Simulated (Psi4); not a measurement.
**BH2SeF (SMILES FB[SeH]): revPBE/aug-cc-pVDZ**

What is the vertical ionisation energy of BH2SeF at revPBE/aug-cc-pVDZ? 

Program for the calculation: Psi4 1.11.

## Step 1: The structure to begin with

The species is BH2SeF (5 atoms), meant as a singlet with charge 0. As SMILES, `FB[SeH]`. The shape is that of a PBE0-D4/def2-TZVP optimisation. This is one conformer, not always the lowest.

Bond lengths: F1–B2 1.320 Å, B2–Se3 1.934 Å, B2–H4 1.194 Å, Se3–H5 1.467 Å. Angles: F1–B2–Se3 118.0°, F1–B2–H4 119.8°, Se3–B2–H4 122.2°, B2–Se3–H5 93.3°.

## Step 2: Energy and forces at revPBE/aug-cc-pVDZ

Input file calc.dat:

```
memory 1600 MB

molecule m {
  F
  B 1 R2
  Se 2 R3 1 A3
  H 2 R4 1 A4 3 D4
  H 3 R5 2 A5 4 D5

  R2 = 1.320116
  R3 = 1.934037
  A3 = 117.99297
  R4 = 1.193509
  A4 = 119.80381
  D4 = 179.9982
  R5 = 1.466608
  A5 = 93.31751
  D5 = 0.00801
  units angstrom
  symmetry c1
  no_reorient
  no_com
}

set puream true
set e_convergence 1e-09
set d_convergence 1e-08
set scf_type pk
set dft_radial_points 99
set dft_spherical_points 590

gradient('revpbe/aug-cc-pVDZ')
```

Run with:

```sh
psi4 -n 1 calc.dat calc.out
```

calc.out, shortened:

```text
[...]
  Running in c1 symmetry.
[...]
  Nuclear repulsion =  147.962716409713096
[...]
  Multiplicity = 1
[...]
  Nalpha       = 25
  Nbeta        = 25
[...]
    Number of basis functions: 100
[...]
   @RKS iter   1: -2526.84156993902434   -2.16082e+00   1.05610e-02 ADIIS/DIIS
[...]
   @RKS iter  12: -2527.26260307250686    1.36424e-12   1.86171e-09 DIIS
[...]
    Orbital Energies [Eh]
    ---------------------
    Doubly Occupied:
       1A   -452.169109     2A    -57.461287     3A    -51.602763
       4A    -51.601197     5A    -51.600393     6A    -24.317851
       7A     -7.580296     8A     -6.604623     9A     -5.568701
      10A     -5.563253    11A     -5.559663    12A     -2.001514
      13A     -2.000332    14A     -1.997206    15A     -1.993164
      16A     -1.993128    17A     -1.135710    18A     -0.667498
      19A     -0.506819    20A     -0.432043    21A     -0.413450
      22A     -0.392667    23A     -0.352184    24A     -0.277336
      25A     -0.243714
[...]
  @RKS Final Energy: -2527.26260307250686
   => Energetics <=
    Nuclear Repulsion Energy =            147.9627164097130958
    One-Electron Energy =               -3810.5326463218357276
    Two-Electron Energy =                1237.4438086931766065
    DFT Exchange-Correlation Energy =    -102.1364818535612784
    Empirical Dispersion Energy =           0.0000000000000000
    VV10 Nonlocal Energy =                  0.0000000000000000
    Total Energy =                      -2527.2626030725068631
[...]
 Multipole Moments:
 ------------------------------------------------------------------------------------
     Multipole            Electronic (a.u.)      Nuclear  (a.u.)        Total (a.u.)
 ------------------------------------------------------------------------------------
 L = 1.  Multiply by 2.5417464519 to convert [e a0] to [Debye]
 Dipole X            :          0.0001109           -0.0001299           -0.0000190
 Dipole Y            :         -5.3612865            5.4117460            0.0504596
 Dipole Z            :          1.6996284           -1.2476742            0.4519541
 Magnitude           :                                                    0.4547623
[...]
  -Total Gradient:
     Atom            X                  Y                   Z
    ------   -----------------  -----------------  -----------------
       1       -0.000000603170     0.000250226978     0.032616455838
       2       -0.000000988180    -0.001599343427    -0.025143258758
       3        0.000000919325     0.011514344711     0.003871195886
       4        0.000001251427    -0.006579124496    -0.003601393922
       5       -0.000000571039    -0.003604232080    -0.007734843250
[...]
```

Run time: 2.5 min. Hardware: 1 thread of AMD EPYC, shared host; peak memory 0.86 GiB.

## Step 3: The doublet cation

Input file input.json:

```json
{
 "schema_name": "qcschema_input",
 "schema_version": 1,
 "molecule": {
  "schema_name": "qcschema_molecule",
  "schema_version": 2,
  "symbols": ["F", "B", "Se", "H", "H"],
  "geometry": [-0.5402727, -3.07496235, 1.55770124, -0.524399, -1.00571224, 0.16440617, 2.08285613, 1.47398638, 0.80540127, -2.09173785, -0.71677312, -1.43146754, 1.16785075, 3.18418852, -1.17427581],
  "molecular_charge": 1,
  "molecular_multiplicity": 2,
  "fix_symmetry": "c1",
  "fix_com": true,
  "fix_orientation": true
 },
 "driver": "gradient",
 "model": {
  "method": "revpbe",
  "basis": "aug-cc-pVDZ"
 },
 "keywords": {
  "reference": "uks",
  "puream": true,
  "e_convergence": 1e-09,
  "d_convergence": 1e-08,
  "scf_type": "pk",
  "dft_radial_points": 99,
  "dft_spherical_points": 590,
  "maxiter": 200
 }
}
```

Run with:

```sh
psi4 --qcschema input.json -n 1 --memory 1600MB
```

stdout, shortened:

```text
[...]
  Running in c1 symmetry.
[...]
  Nuclear repulsion =  147.962724050100149
[...]
  Multiplicity = 2
[...]
  Nalpha       = 25
  Nbeta        = 24
[...]
    Number of basis functions: 100
[...]
   @UKS iter   1: -2526.62618354485312   -1.94543e+00   9.26307e-03 ADIIS/DIIS
[...]
   @UKS iter  13: -2526.89091858225584    0.00000e+00   5.45308e-09 DIIS
[...]
   @S^2 Observed:                7.527258045E-01
[...]
  @UKS Final Energy: -2526.89091858225584
   => Energetics <=
    Nuclear Repulsion Energy =            147.9627240501001495
    One-Electron Energy =               -3796.0169380660026945
    Two-Electron Energy =                1223.0176703758124859
    DFT Exchange-Correlation Energy =    -101.8543749421656628
    Empirical Dispersion Energy =           0.0000000000000000
    VV10 Nonlocal Energy =                  0.0000000000000000
    Total Energy =                      -2526.8909185822558356
[...]
 Multipole Moments:
 ------------------------------------------------------------------------------------
     Multipole            Electronic (a.u.)      Nuclear  (a.u.)        Total (a.u.)
 ------------------------------------------------------------------------------------
 L = 1.  Multiply by 2.5417464519 to convert [e a0] to [Debye]
 Dipole X            :        -61.1824869           62.4087720            1.2262851
 Dipole Y            :        -18.6906078           19.8797300            1.1891222
 Dipole Z            :        -39.3846838           39.6192418            0.2345580
 Magnitude           :                                                    1.7241822
[...]
  -Total Gradient:
     Atom            X                  Y                   Z
    ------   -----------------  -----------------  -----------------
       1       -0.007845395079    -0.000482881263    -0.006676352782
       2        0.044312422466     0.037123585805     0.014307893820
       3       -0.041699499614    -0.022695611592    -0.021785833551
       4        0.000866830039    -0.004354647454     0.003737667235
       5        0.004380691880    -0.009577462169     0.010421216516
[...]
```

The result, in JSON:

```text
{
 "driver": "gradient",
 "model": {
  "method": "revpbe",
  "basis": "aug-cc-pVDZ"
 },
 "success": true,
 "return_result": [-0.007845395078633716, -0.00048288126260886965, -0.006676352782398809, 0.04431242246558293, 0.037123585805204126, 0.014307893819763148, -0.04169949961445771, -0.02269561159198519, -0.021785833550858946, 0.0008668300387049133, -0.004354647454493793, 0.0037376672353165996, 0.004380691879696412, -0.009577462169335249, 0.010421216515946019],
 "properties": {
  "calcinfo_nbasis": 100,
  "calcinfo_nmo": 100,
  "calcinfo_nalpha": 25,
  "calcinfo_nbeta": 24,
  "calcinfo_natom": 5,
  "nuclear_repulsion_energy": 147.96272405010015,
  "return_energy": -2526.890918582256,
  "return_gradient": [-0.007845395078633716, -0.00048288126260886965, -0.006676352782398809, 0.04431242246558293, 0.037123585805204126, 0.014307893819763148, -0.04169949961445771, -0.02269561159198519, -0.021785833550858946, 0.0008668300387049133, -0.004354647454493793, 0.0037376672353165996, 0.004380691879696412, -0.009577462169335249, 0.010421216515946019],
  "scf_one_electron_energy": -3796.0169380660027,
  "scf_two_electron_energy": 1223.0176703758125,
  "scf_xc_energy": -101.85437494216566,
  "scf_dipole_moment": [1.226285107770515, 1.189122184690902, 0.23455804765893618],
  "scf_total_energy": -2526.890918582256,
  "scf_total_gradient": [-0.007845395078633716, -0.00048288126260886965, -0.006676352782398809, 0.04431242246558293, 0.037123585805204126, 0.014307893819763148, -0.04169949961445771, -0.02269561159198519, -0.021785833550858946, 0.0008668300387049133, -0.004354647454493793, 0.0037376672353165996, 0.004380691879696412, -0.009577462169335249, 0.010421216515946019],
  "scf_iterations": 13
 }
}
```

Wall time 2.7 min (1 thread of AMD EPYC, shared host); peak memory 0.98 GiB.

## Step 4: Summary of results

Level: revPBE/aug-cc-pVDZ.

| quantity | value |
| --- | --- |
| singlet BH2SeF: total energy | -2527.26260 Eh |
| singlet BH2SeF: dipole moment | 1.16 D |
| singlet BH2SeF: HOMO energy | -6.63 eV |
| singlet BH2SeF: LUMO energy | -1.77 eV |
| singlet BH2SeF: HOMO–LUMO gap | 4.86 eV |
| singlet BH2SeF: largest force on an atom | 1.677 eV/Å |
| doublet cation: total energy | -2526.89092 Eh |
| doublet cation: HOMO energy (highest over α and β) | -14.11 eV |
| doublet cation: LUMO energy (lowest over α and β) | -13.57 eV |
| doublet cation: ⟨S²⟩ | 0.753 |
| doublet cation: largest force on an atom | 3.062 eV/Å |
| vertical ionisation energy (to the doublet cation) | 10.114 eV |

What this shows: Removing an electron at fixed nuclei costs 10.11 eV (233 kcal/mol). The largest force (singlet BH2SeF) is 1.68 eV/Å: the shape isn't a stationary point for this species at this level. −ε(HOMO) before ionisation, 6.63 eV, is 3.48 eV below this ionisation energy.
